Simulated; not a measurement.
# TiTe3: a trial structure relaxed

Aim: relax TiTe3 from this start, Ni3Sn (D0_19) type (P6_3/mmc, No. 194), and see where it ends.

Computed with an electronic-structure code (DFT PBE, scalar-relativistic, plane waves, PAW, unless a step's input says otherwise).

## 1. Starting point

The structure is hexagonal, space group P6_3/mmc (No. 194). The conventional cell has a = 6.913 Å, b = 6.913 Å, c = 5.549 Å, α = 90.00°, β = 90.00°, γ = 120.00°. Around Ti (site symmetry -6m2) lie 12 Te at 3.42 to 3.46 Å. Te (site symmetry mm2) has 4 Ti at 3.42 to 3.46 Å and 8 Te at 3.42 to 3.46 Å as nearest neighbours.

Coordinates:

```xyz
8
Lattice="6.9133 0.0000 0.0000 -3.4567 5.9871 0.0000 0.0000 0.0000 5.5490" Properties=species:S:1:pos:R:3 pbc="T T T"
Ti    0.0000    3.9914    1.3873
Ti    3.4567    1.9957    4.1618
Te    3.4567    3.9874    1.3873
Te   -1.7249    4.9873    4.1618
Te    1.7318    0.9999    1.3873
Te    0.0000    1.9997    4.1618
Te    5.1816    0.9999    1.3873
Te    1.7249    4.9873    4.1618
```

This is candidate A: Ni3Sn (D0_19) type (P6_3/mmc, No. 194).

## 2. Probe: one point at the start (candidate A)

Contents of input.yaml:

```yaml
crystal:
  lattice:
    - [6.9133494053, 0.0, 0.0]
    - [-3.4566747027, 5.9871362102, 0.0]
    - [0.0, 0.0, 5.5490295745]
  atoms:
    - { symbol: Ti, position: [0.3333333333, 0.6666666667, 0.25] }
    - { symbol: Ti, position: [0.6666666667, 0.3333333333, 0.75] }
    - { symbol: Te, position: [0.833, 0.666, 0.25] }
    - { symbol: Te, position: [0.167, 0.833, 0.75] }
    - { symbol: Te, position: [0.334, 0.167, 0.25] }
    - { symbol: Te, position: [0.167, 0.334, 0.75] }
    - { symbol: Te, position: [0.833, 0.167, 0.25] }
    - { symbol: Te, position: [0.666, 0.833, 0.75] }
basis:
  ecutwfc: 420
kpoints:
  mp_grid: { grid: [3, 3, 4] }
hamiltonian:
  xc: pbe
scf:
  occupations: { method: gaussian, width: 0.1 }
  lower_state_search: "off"
output:
  forces: true
  stress: true
  eigenvalues: true
```

Started as:

```console
$ dft run input.yaml --threads 1 --pin off --max-ram 2560MiB --backend cpu --events-out ev --progress --plain --runs-dir out
```

Output (excerpt; [...] marks lines left out):

```text
[...]
SCF converged after 8 iterations
Free energy (F): -46876.588855 eV
[...]
E sigma→0 (E₀):  -46876.557159 eV
Entropy (-TS):   -0.063392 eV (-7.924 meV/atom)
Fermi energy:    10.305613 eV
[...]
--- Forces (eV/Å), atoms counted from 1 ---
  atom   1  Ti    -0.00000000    -0.00000000    -0.00000000
  atom   2  Ti     0.00000000     0.00000000     0.00000000
  atom   3  Te     0.00000000    -1.34024465    -0.00000000
  atom   4  Te     1.16068591    -0.67012232    -0.00000000
  atom   5  Te     1.16068591     0.67012232     0.00000000
  atom   6  Te    -0.00000000     1.34024465     0.00000000
  atom   7  Te    -1.16068591     0.67012232     0.00000000
  atom   8  Te    -1.16068591    -0.67012232    -0.00000000
[...]
--- Stress (GPa, compression-positive) ---
       -5.488795      -0.000000      -0.000000
       -0.000000      -5.488795      -0.000000
       -0.000000      -0.000000      -6.771779
  P = ⅓ Tr σ = -5.9165 GPa (-59.165 kbar)
--- Band table (eV; the first three rows and the last of 9) ---
[...]
```

Wall time 8 s (1 thread of Arm Neoverse V2, shared host); peak memory 0.51 GiB.

From the probe: pressure -5.9 GPa, largest force 1.34 eV/Å, gap on this mesh none (metal). Stress or forces are large, so a loose relaxation on a coarse mesh comes first.

## 3. Rough relaxation on the coarse mesh (candidate A)

input.yaml: that of step 2 with these lines changed.

```diff
@@ -27 +27,6 @@
   eigenvalues: true
+relax:
+  adjacent_minimum: "off"
+  f_tol: 0.04
+  max_steps: 70
+  cell: { stress_tol: 0.4 }
```

Started as:

```console
$ dft run input.yaml --threads 1 --pin off --max-ram 2560MiB --backend cpu --events-out ev --progress --plain --runs-dir out
```

Output:

```text
Warning: RAYON_NUM_THREADS=1 ignored (pool sized by the plan → 1); use --threads N
Engine: dft, aarch64-unknown-linux-gnu
Pseudopotentials: kind: paw
Pseudopotential: Ti, paw, valence charge 12, recommended cutoff 420 eV (normal), Ti.paw
Pseudopotential: Te, paw, valence charge 16, recommended cutoff 420 eV (normal), Te.paw
Functional definition: PBE
  parameter kappa = 0.804
  parameter beta = 0.06672455060314922
  exchange = pbe_x(kappa = kappa, mu = beta*pi^2/3)
  correlation = pbe_c(beta = beta)
Crystal: 8 atoms, lattice volume = 229.681 Å³
Basis set: ecut = 420 eV, 4489 PW (Γ), exchange–correlation on 96×96×80 points (8 copies of the dense FFT grid, shifted against one another)
Bands: 72, of which v1, the nominal top of the filled ones, is band 60 counted from 1 (59 counted from 0)
Symmetry: 24 space group operations
Space group: P63/mmc (ITA 194), of the structure as read, at distance tolerance 6.1e-5 Å
k-points: 9 of 36
Non-local potential: Ti, projectors of the file, l = 0: 3, l = 1: 2, l = 2: 3, l = 3: 1
Non-local potential: Te, projectors of the file, l = 0: 2, l = 1: 2, l = 2: 2, l = 3: 2
PAW form: soft (Blöchl's): semilocal exchange-correlation on the pseudo side does not see the compensation charge
PAW one-centre angular grid: Ti, 590 points (default); XC on 64 Gauss nodes
PAW one-centre angular grid: Te, 590 points (default); XC on 64 Gauss nodes
Initial density: superposition of atomic densities (neutral atoms: chi_scale 0, normalization atom), corrected by the library's trained network
Initial wavefunctions: pseudopotential atomic-orbital guess
Functional: x = pbe(κ = 0.804, μ = 0.2195149727645171), c = pbe(β = 0.06672455060314922)
SCF iter   1: F=—  HF=-46876.609463 eV  |F-HF|=—  |Δ(HF+E_count)|=         —  Δρ=8.62e-3  dr2=2.75e-1  ethr=1.77e-3  ⟨swp⟩=6.8  Hψ=2435  notcnv=0
preconditioner: auto → Kerker (q_TF=auto, 2.449 Å⁻¹)  [metal: Δε(μ)=0.046 eV  Ē_g=5.718 eV  σ=0.100 eV  W_gap=0.26  n_scr=58 (ndim 8)  ℏωp=16.3 eV  f_vac=0.000  D(μ)=12.10/eV (n_scr^D=118)]
SCF iter   2: F=—  HF=-46876.591097 eV  |F-HF|=—  |Δ(HF+E_count)|=   1.84e-2  Δρ=3.81e-3  dr2=7.05e-2  ethr=2.29e-4  ⟨swp⟩=1.3  Hψ=752  notcnv=0
SCF iter   3: F=—  HF=-46876.588944 eV  |F-HF|=—  |Δ(HF+E_count)|=   2.15e-3  Δρ=9.08e-4  dr2=3.74e-3  ethr=5.87e-5  ⟨swp⟩=1.9  Hψ=650  notcnv=0
SCF iter   4: F=—  HF=-46876.588897 eV  |F-HF|=—  |Δ(HF+E_count)|=   4.77e-5  Δρ=2.76e-4  dr2=2.74e-4  ethr=3.12e-6  ⟨swp⟩=2.0  Hψ=674  notcnv=0
SCF iter   5: F=—  HF=-46876.588931 eV  |F-HF|=—  |Δ(HF+E_count)|=   3.45e-5  Δρ=6.96e-5  dr2=1.92e-5  ethr=2.28e-7  ⟨swp⟩=2.0  Hψ=783  notcnv=0
SCF iter   6: F=—  HF=-46876.588855 eV  |F-HF|=—  |Δ(HF+E_count)|=   7.62e-5  Δρ=1.78e-5  dr2=1.28e-6  ethr=1.60e-8  ⟨swp⟩=2.0  Hψ=800  notcnv=0
SCF iter   7: F=—  HF=-46876.588855 eV  |F-HF|=—  |Δ(HF+E_count)|=   3.63e-7  Δρ=6.91e-6  dr2=1.73e-7  ethr=1.07e-9  ⟨swp⟩=2.0  Hψ=825  notcnv=0
SCF iter   8: F=-46876.588855 eV  HF=-46876.588855 eV  |F-HF|=9.07e-9  |Δ(HF+E_count)|=  9.02e-10  Δρ=2.08e-6  dr2=1.98e-8  ethr=8.33e-11  ⟨swp⟩=9.7  Hψ=2534  notcnv=0
SCF 1 converged in 8 iterations: F = -46876.588855 eV  dr2 = 1.98e-8
relax step   1: F+E_penalty+E_count = -46876.58885529 eV  Δ(F+E_penalty+E_count) = +0.000e0 eV  max|allowed force component| = 1.340e0 eV/Å  Δτ_max = 0.0000 Å  P = -5.916 GPa  Ω = 229.681 Å³  (8 SCF iters, dr2 threshold 1.00e-7 eV, accepted)
[... from here on, the SCF cycles and remarks between the steps are left out ...]
relax step   2: F+E_penalty+E_count = -46877.86919253 eV  Δ(F+E_penalty+E_count) = -1.280e0 eV  max|allowed force component| = 5.177e-1 eV/Å  Δτ_max = 0.1950 Å  P = +0.535 GPa  Ω = 205.089 Å³  energy of the carried Pulay correction = +3.768e-3 eV  (7 SCF iters, dr2 threshold 8.00e-7 eV, accepted)
relax step   3: F+E_penalty+E_count = -46878.24531673 eV  Δ(F+E_penalty+E_count) = -3.761e-1 eV  max|allowed force component| = 1.484e-1 eV/Å  Δτ_max = 0.0214 Å  P = +0.622 GPa  Ω = 203.790 Å³  energy of the carried Pulay correction = +3.979e-3 eV  (6 SCF iters, dr2 threshold 8.00e-7 eV, accepted)
relax step   4: F+E_penalty+E_count = -46878.66737992 eV  Δ(F+E_penalty+E_count) = -4.221e-1 eV  max|allowed force component| = 1.039e-2 eV/Å  Δτ_max = 0.0409 Å  P = +2.109 GPa  Ω = 203.830 Å³  energy of the carried Pulay correction = +3.973e-3 eV  (6 SCF iters, dr2 threshold 8.00e-7 eV, accepted)
relax step   5: F+E_penalty+E_count = -46879.19696277 eV  Δ(F+E_penalty+E_count) = -5.296e-1 eV  max|allowed force component| = 1.085e-2 eV/Å  Δτ_max = 0.0366 Å  P = +1.916 GPa  Ω = 211.835 Å³  energy of the carried Pulay correction = +2.693e-3 eV  (6 SCF iters, dr2 threshold 8.00e-7 eV, accepted)
relax step   6: F+E_penalty+E_count = -46879.73720311 eV  Δ(F+E_penalty+E_count) = -5.402e-1 eV  max|allowed force component| = 3.447e-2 eV/Å  Δτ_max = 0.0308 Å  P = +1.747 GPa  Ω = 219.755 Å³  energy of the carried Pulay correction = +1.471e-3 eV  (6 SCF iters, dr2 threshold 8.00e-7 eV, accepted)
relax step   7: F+E_penalty+E_count = -46880.27664837 eV  Δ(F+E_penalty+E_count) = -5.394e-1 eV  max|allowed force component| = 1.151e-1 eV/Å  Δτ_max = 0.0290 Å  P = +1.859 GPa  Ω = 225.211 Å³  energy of the carried Pulay correction = +6.546e-4 eV  (6 SCF iters, dr2 threshold 8.00e-7 eV, accepted)
relax step   8: F+E_penalty+E_count = -46880.57106643 eV  Δ(F+E_penalty+E_count) = -2.944e-1 eV  max|allowed force component| = 6.167e-2 eV/Å  Δτ_max = 0.0102 Å  P = -0.162 GPa  Ω = 231.643 Å³  energy of the carried Pulay correction = -2.834e-4 eV  (6 SCF iters, dr2 threshold 8.00e-7 eV, accepted)
relax step   9: F+E_penalty+E_count = -46880.56672380 eV  Δ(F+E_penalty+E_count) = +4.343e-3 eV  max|allowed force component| = 3.588e-1 eV/Å  Δτ_max = 0.0038 Å  P = +1.466 GPa  Ω = 225.935 Å³  energy of the carried Pulay correction = +5.476e-4 eV  (7 SCF iters, dr2 threshold 4.98e-7 eV, rejected (line search))
relax step  10: F+E_penalty+E_count = -46880.58766862 eV  Δ(F+E_penalty+E_count) = -1.660e-2 eV  max|allowed force component| = 1.201e-1 eV/Å  Δτ_max = 0.0090 Å  P = +0.148 GPa  Ω = 229.119 Å³  energy of the carried Pulay correction = +8.153e-5 eV  (9 SCF iters, accepted)
relax step  11: F+E_penalty+E_count = -46880.58828986 eV  Δ(F+E_penalty+E_count) = -6.212e-4 eV  max|allowed force component| = 8.095e-2 eV/Å  Δτ_max = 0.0186 Å  P = +1.134 GPa  Ω = 223.351 Å³  energy of the carried Pulay correction = +9.308e-4 eV  (7 SCF iters, dr2 threshold 8.00e-7 eV, rejected (line search))
relax step  12: F+E_penalty+E_count = -46880.61610488 eV  Δ(F+E_penalty+E_count) = -2.844e-2 eV  max|allowed force component| = 2.981e-2 eV/Å  Δτ_max = 0.0163 Å  P = +0.085 GPa  Ω = 227.196 Å³  energy of the carried Pulay correction = +3.623e-4 eV  (9 SCF iters, accepted)
relax step  13: F+E_penalty+E_count = -46880.94569911 eV  Δ(F+E_penalty+E_count) = -3.296e-1 eV  max|allowed force component| = 2.751e-2 eV/Å  Δτ_max = 0.0000 Å  P = +2.425 GPa  Ω = 227.196 Å³  stress off target by 3.72e0 GPa  SCF on the basis re-selected at this cell (its energy is not comparable with the rows above)  (8 SCF iters)
relax step  14: F+E_penalty+E_count = -46881.04082649 eV  Δ(F+E_penalty+E_count) = -9.513e-2 eV  max|allowed force component| = 2.534e-2 eV/Å  Δτ_max = 0.0103 Å  P = +1.989 GPa  Ω = 230.551 Å³  energy of the carried Pulay correction = -5.230e-4 eV  (6 SCF iters, dr2 threshold 8.00e-7 eV, accepted)
relax step  15: F+E_penalty+E_count = -46881.14073083 eV  Δ(F+E_penalty+E_count) = -9.990e-2 eV  max|allowed force component| = 6.779e-2 eV/Å  Δτ_max = 0.0234 Å  P = +1.185 GPa  Ω = 237.363 Å³  energy of the carried Pulay correction = -1.560e-3 eV  (6 SCF iters, dr2 threshold 8.00e-7 eV, accepted)
relax step  16: F+E_penalty+E_count = -46881.26343547 eV  Δ(F+E_penalty+E_count) = -1.227e-1 eV  max|allowed force component| = 5.034e-3 eV/Å  Δτ_max = 0.0142 Å  P = +0.262 GPa  Ω = 244.878 Å³  energy of the carried Pulay correction = -2.672e-3 eV  (6 SCF iters, dr2 threshold 8.00e-7 eV, accepted)
relax step  17: F+E_penalty+E_count = -46881.43732147 eV  Δ(F+E_penalty+E_count) = -1.739e-1 eV  max|allowed force component| = 4.494e-2 eV/Å  Δτ_max = 0.0142 Å  P = +0.458 GPa  Ω = 249.899 Å³  energy of the carried Pulay correction = -3.402e-3 eV  (6 SCF iters, dr2 threshold 8.00e-7 eV, accepted)
relax step  18: F+E_penalty+E_count = -46881.49642576 eV  Δ(F+E_penalty+E_count) = -5.910e-2 eV  max|allowed force component| = 1.151e-1 eV/Å  Δτ_max = 0.0369 Å  P = +0.397 GPa  Ω = 259.663 Å³  energy of the carried Pulay correction = -4.770e-3 eV  (8 SCF iters, dr2 threshold 8.00e-7 eV, accepted)
relax step  19: F+E_penalty+E_count = -46881.90132136 eV  Δ(F+E_penalty+E_count) = -4.049e-1 eV  max|allowed force component| = 3.284e-1 eV/Å  Δτ_max = 0.0112 Å  P = +0.271 GPa  Ω = 263.669 Å³  energy of the carried Pulay correction = -5.324e-3 eV  (7 SCF iters, dr2 threshold 8.00e-7 eV, accepted)
relax step  20: F+E_penalty+E_count = -46881.28671023 eV  Δ(F+E_penalty+E_count) = +6.146e-1 eV  max|allowed force component| = 3.217e-1 eV/Å  Δτ_max = 0.0213 Å  P = +1.949 GPa  Ω = 261.021 Å³  energy of the carried Pulay correction = -4.980e-3 eV  (7 SCF iters, dr2 threshold 8.00e-7 eV, rejected (line search))
relax step  21: F+E_penalty+E_count = -46881.92396082 eV  Δ(F+E_penalty+E_count) = -2.264e-2 eV  max|allowed force component| = 2.689e-1 eV/Å  Δτ_max = 0.0550 Å  P = -0.838 GPa  Ω = 259.615 Å³  energy of the carried Pulay correction = -4.775e-3 eV  (9 SCF iters, accepted)
relax step  22: F+E_penalty+E_count = -46881.95547418 eV  Δ(F+E_penalty+E_count) = -3.151e-2 eV  max|allowed force component| = 1.042e-2 eV/Å  Δτ_max = 0.0380 Å  P = -0.068 GPa  Ω = 263.593 Å³  energy of the carried Pulay correction = -5.317e-3 eV  (6 SCF iters, dr2 threshold 8.00e-7 eV, accepted)
relax step  23: F+E_penalty+E_count = -46882.07918326 eV  Δ(F+E_penalty+E_count) = -1.237e-1 eV  max|allowed force component| = 1.085e-2 eV/Å  Δτ_max = 0.0000 Å  P = +0.819 GPa  Ω = 263.593 Å³  stress off target by 1.02e0 GPa  SCF on the basis re-selected at this cell (its energy is not comparable with the rows above)  (7 SCF iters)
relax step  24: F+E_penalty+E_count = -46882.14017282 eV  Δ(F+E_penalty+E_count) = -6.099e-2 eV  max|allowed force component| = 1.085e-2 eV/Å  Δτ_max = 0.0327 Å  P = +0.342 GPa  Ω = 275.486 Å³  energy of the carried Pulay correction = -1.708e-3 eV  (7 SCF iters, dr2 threshold 8.00e-7 eV, accepted)
relax step  25: F+E_penalty+E_count = -46882.15762414 eV  Δ(F+E_penalty+E_count) = -1.745e-2 eV  max|allowed force component| = 8.837e-2 eV/Å  Δτ_max = 0.0516 Å  P = +0.320 GPa  Ω = 292.840 Å³  energy of the carried Pulay correction = -5.048e-3 eV  (8 SCF iters, dr2 threshold 8.00e-7 eV, accepted)
relax step  26: F+E_penalty+E_count = -46882.16404767 eV  Δ(F+E_penalty+E_count) = -6.424e-3 eV  max|allowed force component| = 4.362e-3 eV/Å  Δτ_max = 0.0148 Å  P = -0.019 GPa  Ω = 290.001 Å³  energy of the carried Pulay correction = -4.433e-3 eV  (5 SCF iters, dr2 threshold 8.00e-7 eV, accepted)
relax step  27: F+E_penalty+E_count = -46882.16725404 eV  Δ(F+E_penalty+E_count) = -3.206e-3 eV  max|allowed force component| = 4.432e-3 eV/Å  Δτ_max = 0.0000 Å  P = -0.032 GPa  Ω = 290.001 Å³  stress off target by 4.41e-2 GPa  SCF on the basis re-selected at this cell (its energy is not comparable with the rows above)  (6 SCF iters)
basis re-selected at this cell: Δ(F+E_penalty+E_count) = -3.206e-3 eV, ΔP = -0.014 GPa vs the last step (what re-selecting the basis moved, of the pressure what is left beyond the Pulay correction that the steps carried, after the strain that the cell walked since its last selection, with what the two solves' SCF thresholds leave and, on support functions, any second-order correction that the steps lacked; it is no measure of the basis error at this ecutwfc). This SCF's stress stands 4.41e-2 GPa from its target on what of the cell is left free (relax.cell.stress_tol is 4.00e-1 GPa) and its largest allowed force component is 4.43e-3 eV/Å (relax.f_tol is 4.00e-2 eV/Å): within both
SCF converged after 6 iterations
Free energy (F): -46882.167254 eV
Harris-Foulkes:  -46882.167254 eV  (|F-HF|=9.80e-9)
Internal energy: -46882.149892 eV  (E = F + TS)
E sigma→0 (E₀):  -46882.158573 eV
Entropy (-TS):   -0.017362 eV (-2.170 meV/atom)
Fermi energy:    6.346838 eV
--- Per-component energies (eV) ---
  E_band       = -2241.819026
  E_kinetic    = 1623.610943
  E_local      = -13819.505808  (includes V_loc(G=0)·N_el)
  E_nonlocal   = -1845.207309
  E_hartree    = 7642.758601
  E_xc         = -938.856476
  E_vxc        = -865.979325  (∫ρ·V_xc dr)
  E_paw        = -30068.475457  (= ΣΔE_a)
  E_vpaw       = -2620.256899  (= ΣTr[D̂ρ^β])
  E_aug_tail   = -0.000922  (compensation charges beyond the density's cutoff)
  E_ewald      = -9476.473464
  E_smearing   = -0.017362  (= −TS)
  E_closure    = -0.000000  (closes the sum)
  Σ components = -46882.167254   (vs F -46882.167254, Δ=0.00e0)
--- Forces (eV/Å), atoms counted from 1 ---
  atom   1  Ti     0.00000000    -0.00000000     0.00000000
  atom   2  Ti    -0.00000000     0.00000000     0.00000000
  atom   3  Te     0.00000000    -0.00443235     0.00000000
  atom   4  Te     0.00383853    -0.00221617     0.00000000
  atom   5  Te     0.00383853     0.00221617     0.00000000
  atom   6  Te    -0.00000000     0.00443235     0.00000000
  atom   7  Te    -0.00383853     0.00221617     0.00000000
  atom   8  Te    -0.00383853    -0.00221617     0.00000000
  max |Σ_I F_I| component: 4.34e-19 eV/Å
--- Stress (GPa, compression-positive) ---
       -0.044136       0.000000      -0.000000
        0.000000      -0.044136      -0.000000
       -0.000000      -0.000000      -0.008771
  P = ⅓ Tr σ = -0.0323 GPa (-0.323 kbar)
--- Band table (eV; the first three rows and the last of 9) ---
  k-point 0: bands = ["-50.8053", "-50.8053", "-30.0938", "-30.0936", "-30.0935", "-30.0935", "-30.0934", "-30.0934", "-30.0371", "-30.0369", "-30.0369", "-30.0361", "-30.0361", "-30.0355", "-30.0038", "-30.0031", "-29.9991", "-29.9991", "-29.9988", "-29.9988", "-29.9456", "-29.9456", "-29.9448", "-29.9448", "-29.9434", "-29.9419", "-29.9417", "-29.9416", "-29.9416", "-29.9416", "-29.9416", "-29.9388", "-27.1234", "-27.1234", "-27.1234", "-27.1234", "-26.8591", "-26.8591", "-5.6766", "-5.1639", "-5.0476", "-5.0476", "-4.7860", "-4.7860", "1.7902", "2.7834", "3.0575", "3.0575", "3.4830", "3.4830", "3.7530", "4.6153", "4.6153", "4.8169", "4.8169", "6.0142", "6.3622", "6.6379", "7.1010", "7.1010", "7.1163", "7.1163", "7.7797", "7.7797", "8.4056", "8.4056", "9.3156", "9.7712", "10.2638", "10.4355", "10.6707", "10.6707"]
[... 3 lines left out ...]
--- Relaxed structure (24 steps of the walk, 21 accepted, 3 SCFs on fresh bases) ---
  F+E_penalty+E_count = -46882.16725404 eV   max|allowed force component| = 4.432e-3 eV/Å   (the final SCF, on the basis selected at the relaxed cell)
  cell:  # Å, volume = 290.0014 Å³
    - [10.333787461946544, 4.315057083426905e-11, -1.739311698059704e-33]
    - [-5.166893731010641, 8.94932245933325, 6.735245839816711e-34]
    - [7.562024167422557e-34, -5.235247500523309e-34, 3.135814591989723]
  atoms:
    - { symbol: Ti, position: [0.3333333333333333, 0.6666666666666667, 0.25] }
    - { symbol: Ti, position: [0.6666666666666669, 0.3333333333333333, 0.75] }
    - { symbol: Te, position: [0.7947100033910255, 0.5894200067820509, 0.25] }
    - { symbol: Te, position: [0.2052899966089746, 0.7947100033910255, 0.75] }
    - { symbol: Te, position: [0.41057999321794925, 0.20528999660897457, 0.25] }
    - { symbol: Te, position: [0.20528999660897465, 0.4105799932179492, 0.75] }
    - { symbol: Te, position: [0.7947100033910256, 0.20528999660897454, 0.25] }
    - { symbol: Te, position: [0.5894200067820509, 0.7947100033910252, 0.75] }
```

Run time: 5 min. Hardware: 1 thread of Arm Neoverse V2, shared host; peak memory 0.59 GiB.

Step by step:

```csv
step,energy from step 1 (eV/cell),largest force component (eV/Å),pressure (GPa),volume (Å³)
1,0.0000,1.3402,-5.92,229.68
2,-1.2803,0.5177,0.54,205.09
3,-1.6565,0.1484,0.62,203.79
4,-2.0785,0.0104,2.11,203.83
5,-2.6081,0.0109,1.92,211.83
6,-3.1483,0.0345,1.75,219.75
7,-3.6878,0.1151,1.86,225.21
8,-3.9822,0.0617,-0.16,231.64
9,-3.9779,0.3588,1.47,225.94
10,-3.9988,0.1201,0.15,229.12
11,-3.9994,0.0809,1.13,223.35
12,-4.0272,0.0298,0.08,227.20
13,-4.3568,0.0275,2.42,227.20
14,-4.4520,0.0253,1.99,230.55
15,-4.5519,0.0678,1.19,237.36
16,-4.6746,0.0050,0.26,244.88
17,-4.8485,0.0449,0.46,249.90
18,-4.9076,0.1151,0.40,259.66
19,-5.3125,0.3284,0.27,263.67
20,-4.6979,0.3217,1.95,261.02
21,-5.3351,0.2689,-0.84,259.62
22,-5.3666,0.0104,-0.07,263.59
23,-5.4903,0.0108,0.82,263.59
24,-5.5513,0.0108,0.34,275.49
25,-5.5688,0.0884,0.32,292.84
26,-5.5752,0.0044,-0.02,290.00
27,-5.5784,0.0044,-0.03,290.00
```

Step 1 is the start. Steps 13, 23, 27 each repeat the geometry before them on a plane-wave basis chosen anew, so the energy can jump there without any move. Steps 9, 11, 20 were tried and not accepted.

|  | before | after | change |
| --- | --- | --- | --- |
| a (Å) | 6.913 | 10.334 | +49.5 % |
| b (Å) | 6.913 | 10.334 | +49.5 % |
| c (Å) | 5.549 | 3.136 | -43.5 % |
| volume (Å³/atom) | 28.71 | 36.25 | +26.3 % |
| shortest distance (Å) | 3.415 | 2.777 | -18.7 % |
| space group (0.01 Å) | P6_3/mmc | P6_3/mmc | same |

The end holds layers, chains or molecules that no bond joins, and this functional has no dispersion term, so the space between them comes out too large.

Forces and stress were held to the start's 24 operations: a distortion of lower symmetry was not tested.

(Continued in part 2 of 4.)
